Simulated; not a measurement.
# An O vacancy and H started in the widest void in orthorhombic Pca2_1 HfO2, 96 atoms, charge 0, part 2 of 2

PAW. The steps go on from the part before.

### 3 Single point with HSE06

in.yaml

```yaml
crystal:
  lattice:
    - [10.456577, 0.000000, 0.000000]
    - [0.000000, 10.034553, 0.000000]
    - [0.000000, 0.000000, 10.083143]
  atoms:
    - { symbol: Hf, position: [0.017301, 0.133324, 0.124862] }
    - { symbol: Hf, position: [0.016596, 0.133008, 0.623879] }
    - { symbol: Hf, position: [0.017369, 0.633165, 0.125967] }
    - { symbol: Hf, position: [0.017720, 0.633346, 0.624969] }
    - { symbol: Hf, position: [0.517416, 0.133032, 0.121252] }
    - { symbol: Hf, position: [0.516586, 0.136189, 0.624167] }
    - { symbol: Hf, position: [0.517359, 0.632946, 0.122969] }
    - { symbol: Hf, position: [0.518185, 0.632235, 0.628348], spin: 0.167 }
    - { symbol: Hf, position: [0.485916, 0.363475, 0.365449], spin: 0.167 }
    - { symbol: Hf, position: [0.482996, 0.365496, 0.869529] }
    - { symbol: Hf, position: [0.484522, 0.866189, 0.375281] }
    - { symbol: Hf, position: [0.483557, 0.865381, 0.874487] }
    - { symbol: Hf, position: [0.984265, 0.365369, 0.374207] }
    - { symbol: Hf, position: [0.983693, 0.365633, 0.874431] }
    - { symbol: Hf, position: [0.984929, 0.865150, 0.374680] }
    - { symbol: Hf, position: [0.983850, 0.865324, 0.874454] }
    - { symbol: Hf, position: [0.267638, 0.365544, 0.122166] }
    - { symbol: Hf, position: [0.266672, 0.364696, 0.630687], spin: 0.167 }
    - { symbol: Hf, position: [0.267354, 0.865623, 0.125844] }
    - { symbol: Hf, position: [0.267224, 0.865548, 0.625262] }
    - { symbol: Hf, position: [0.767434, 0.366203, 0.123121] }
    - { symbol: Hf, position: [0.767414, 0.364815, 0.624191] }
    - { symbol: Hf, position: [0.767350, 0.865604, 0.124420] }
    - { symbol: Hf, position: [0.766812, 0.866175, 0.623482] }
    - { symbol: Hf, position: [0.234350, 0.134659, 0.375630] }
    - { symbol: Hf, position: [0.233311, 0.131435, 0.875043] }
    - { symbol: Hf, position: [0.236917, 0.632055, 0.375254] }
    - { symbol: Hf, position: [0.232999, 0.634122, 0.876018] }
    - { symbol: Hf, position: [0.733831, 0.132702, 0.373645] }
    - { symbol: Hf, position: [0.734038, 0.132801, 0.874208] }
    - { symbol: Hf, position: [0.733012, 0.633528, 0.374204] }
    - { symbol: Hf, position: [0.734621, 0.633540, 0.875039] }
    - { symbol: O, position: [0.184627, 0.034850, 0.056839] }
    - { symbol: O, position: [0.185717, 0.036608, 0.556587] }
    - { symbol: O, position: [0.183989, 0.535757, 0.057306] }
    - { symbol: O, position: [0.191240, 0.536051, 0.559291] }
    - { symbol: O, position: [0.684909, 0.035313, 0.055220] }
    - { symbol: O, position: [0.684119, 0.036572, 0.554959] }
    - { symbol: O, position: [0.686115, 0.536575, 0.056277] }
    - { symbol: O, position: [0.678131, 0.531748, 0.555542] }
    - { symbol: O, position: [0.318078, 0.462811, 0.303960] }
    - { symbol: O, position: [0.312600, 0.462035, 0.810554] }
    - { symbol: O, position: [0.316457, 0.963793, 0.306976] }
    - { symbol: O, position: [0.315091, 0.960533, 0.807580] }
    - { symbol: O, position: [0.816706, 0.463640, 0.305942] }
    - { symbol: O, position: [0.815755, 0.462959, 0.805578] }
    - { symbol: O, position: [0.817277, 0.963838, 0.305853] }
    - { symbol: O, position: [0.815962, 0.962552, 0.805368] }
    - { symbol: O, position: [0.434814, 0.463339, 0.055275] }
    - { symbol: O, position: [0.434636, 0.963106, 0.055513] }
    - { symbol: O, position: [0.433478, 0.966477, 0.554924] }
    - { symbol: O, position: [0.935221, 0.463579, 0.055796] }
    - { symbol: O, position: [0.934589, 0.463962, 0.555955] }
    - { symbol: O, position: [0.934647, 0.963975, 0.055692] }
    - { symbol: O, position: [0.934795, 0.963059, 0.555175] }
    - { symbol: O, position: [0.067449, 0.035606, 0.306573] }
    - { symbol: O, position: [0.065664, 0.035159, 0.805260] }
    - { symbol: O, position: [0.067655, 0.535536, 0.308380] }
    - { symbol: O, position: [0.065465, 0.535634, 0.805625] }
    - { symbol: O, position: [0.566680, 0.035469, 0.304541] }
    - { symbol: O, position: [0.566251, 0.034791, 0.805172] }
    - { symbol: O, position: [0.567734, 0.534344, 0.302192] }
    - { symbol: O, position: [0.566142, 0.539269, 0.811329] }
    - { symbol: O, position: [0.383243, 0.227041, 0.248517] }
    - { symbol: O, position: [0.378971, 0.221270, 0.751776] }
    - { symbol: O, position: [0.384656, 0.729207, 0.251414] }
    - { symbol: O, position: [0.382013, 0.727794, 0.751230] }
    - { symbol: O, position: [0.883428, 0.229298, 0.249846] }
    - { symbol: O, position: [0.883290, 0.228924, 0.749785] }
    - { symbol: O, position: [0.883569, 0.729311, 0.250853] }
    - { symbol: O, position: [0.883246, 0.729104, 0.749416] }
    - { symbol: O, position: [0.134150, 0.269923, 0.250045] }
    - { symbol: O, position: [0.132246, 0.269568, 0.749773] }
    - { symbol: O, position: [0.134474, 0.768951, 0.251311] }
    - { symbol: O, position: [0.132419, 0.770039, 0.750594] }
    - { symbol: O, position: [0.633686, 0.268928, 0.247796] }
    - { symbol: O, position: [0.634063, 0.268364, 0.748956] }
    - { symbol: O, position: [0.633935, 0.769693, 0.250130] }
    - { symbol: O, position: [0.632120, 0.768955, 0.748067] }
    - { symbol: O, position: [0.116859, 0.269139, 0.500175] }
    - { symbol: O, position: [0.117622, 0.269259, 0.999776] }
    - { symbol: O, position: [0.118345, 0.768960, 0.500699] }
    - { symbol: O, position: [0.117331, 0.769747, 0.001199] }
    - { symbol: O, position: [0.616027, 0.272795, 0.498405], spin: 0.167 }
    - { symbol: O, position: [0.618244, 0.270192, 0.998036] }
    - { symbol: O, position: [0.618459, 0.769634, 0.500140] }
    - { symbol: O, position: [0.618415, 0.770906, 0.999725] }
    - { symbol: O, position: [0.369762, 0.240460, 0.500049], spin: 0.167 }
    - { symbol: O, position: [0.368122, 0.228886, 0.999269] }
    - { symbol: O, position: [0.368903, 0.729084, 0.502504] }
    - { symbol: O, position: [0.367463, 0.729072, 0.001330] }
    - { symbol: O, position: [0.866971, 0.229109, 0.499870] }
    - { symbol: O, position: [0.867977, 0.229278, 0.999745] }
    - { symbol: O, position: [0.867197, 0.728216, 0.500485] }
    - { symbol: O, position: [0.868357, 0.729507, 0.000662] }
    - { symbol: H, position: [0.432833, 0.471733, 0.535417], spin: 0.167 }
  symmetry: { detect: false }
kpoints:
  mp_grid: { grid: [1, 1, 1], shift: [0.25, 0.25, 0.25] }
hamiltonian:
  xc: hse06
magnetization:
  spin_polarized: true
scf:
  occupations: { method: fermi_dirac, width: 0.01 }
output:
  forces: true
  eigenvalues: true
  populations: true
  eigenstates: { kpoints: [[0.25, 0.25, 0.25]], e_range: [-6.0, 6.0], localisation: true }
```

Run with:

```console
$ dft run in.yaml --threads 8 --pin off --max-ram 118750MiB --runs-dir r --events-out ev --progress --plain --backend cuda --devices 0,
```

From the report of the run (the log itself wasn't saved):

```csv
item,value
plane waves,20751
k points,1
bands,728
electrons,1211
SCF iterations,35
outer exchange loops,3
free energy (eV),-539022.0179
E at zero smearing (eV),-539022.0179
Fermi energy (eV),19.210
magnetisation (μB),1.000
largest force (eV/Å),0.289 on atom 8
```

Wall time 2.8 min (1 × NVIDIA GB300 Max-Q with 8 threads of Arm Neoverse-V2, shared host); peak host memory 5.8 GiB.

Spacing of the frontier levels at the single k point (¼, ¼, ¼): 1.22 eV (18.598 to 19.823 eV).

The states next to the gap (eigenstates.tsv), from the top filled level:

```csv
level (eV),spin,filling,atoms sharing it,main element,its share,largest atom
0.00,up,1.00,11.6,Hf,0.47,H96 (0.17)
1.22,down,0.00,17.1,Hf,0.53,H96 (0.12)
1.45,up,0.00,20.1,Hf,0.58,Hf8 (0.18)
1.51,up,0.00,56.0,Hf,0.61,–
1.52,down,0.00,50.5,Hf,0.61,–
1.57,down,0.00,37.4,Hf,0.60,Hf8 (0.11)
1.58,up,0.00,47.5,Hf,0.60,–
1.63,down,0.00,45.6,Hf,0.59,–
```

The largest force by HSE06 is 0.29 eV/Å, on Hf8: the geometry is not this level's minimum.

Largest Löwdin moments: Hf8 +0.24, Hf18 +0.23, Hf10 +0.19, Hf9 +0.05, Hf6 +0.03, Hf32 +0.02.

### 4 r²SCAN on the same atoms

Edit in.yaml of step 3 so:

```diff
@@ -106,3 +106,3 @@
 hamiltonian:
-  xc: hse06
+  xc: r2scan
 magnetization:
```

Run with:

```console
$ dft run in.yaml --threads 8 --pin off --max-ram 118750MiB --runs-dir r --events-out ev --progress --plain --backend cuda --devices 0,
```

From the report of the run (the log itself wasn't saved):

```csv
item,value
plane waves,26847
k points,1
bands,728
electrons,1211
SCF iterations,18
free energy (eV),-539487.4138
E at zero smearing (eV),-539487.4138
Fermi energy (eV),19.050
magnetisation (μB),1.000
largest force (eV/Å),0.244 on atom 8
```

Wall time 16 s (1 × NVIDIA GB300 Max-Q with 8 threads of Arm Neoverse-V2, shared host); peak host memory 3.8 GiB.

At the single k point (¼, ¼, ¼) the filled levels end at 18.689 eV and the empty ones begin at 19.411 eV, a spacing of 0.72 eV.

The states next to the gap (eigenstates.tsv), from the top filled level:

```csv
level (eV),spin,filling,atoms sharing it,main element,its share,largest atom
0.00,up,1.00,12.2,Hf,0.49,H96 (0.16)
0.72,down,0.00,17.3,Hf,0.55,Hf8 (0.12)
0.96,up,0.00,20.1,Hf,0.61,Hf8 (0.18)
0.99,up,0.00,52.4,Hf,0.62,–
1.00,down,0.00,49.4,Hf,0.62,–
1.04,down,0.00,33.0,Hf,0.62,Hf8 (0.12)
1.06,up,0.00,44.7,Hf,0.61,–
1.10,down,0.00,41.2,Hf,0.61,–
```

On these atoms r²SCAN leaves forces up to 0.24 eV/Å (on Hf8), as they were relaxed at another level of theory (and may have been on other k points).

Largest Löwdin moments: Hf8 +0.23, Hf18 +0.23, Hf10 +0.18, Hf9 +0.05, Hf32 +0.03, Hf28 +0.03.

### 5 Summary of results

The summary covers parts 1 to 2.

```
             level           time  top filled to lowest empty (eV)  moment (μB)
PBEsol, relaxation     30 s (GPU)                             0.43         1.00
             HSE06  2.8 min (GPU)                             1.22         1.00
            r²SCAN     16 s (GPU)                             0.72         1.00
```

| quantity | value |
| --- | --- |
| relaxation | 10 recorded steps, 1.71 eV gained |
| largest shift | 0.96 Å (H96) |
| largest local moment | +0.23 μB on Hf |

**In words.** The relaxation lowers the energy by 1.71 eV; the largest shift is 0.96 Å (H96). At the same k points, PBEsol gives a spacing 0.79 eV smaller and r²SCAN gives a spacing 0.50 eV smaller than the 1.22 eV of HSE06. In a defect cell this spacing can involve defect levels, so it need not be the gap. The HSE06 single point took about 10 times as long as the r²SCAN one on the same kind of device.
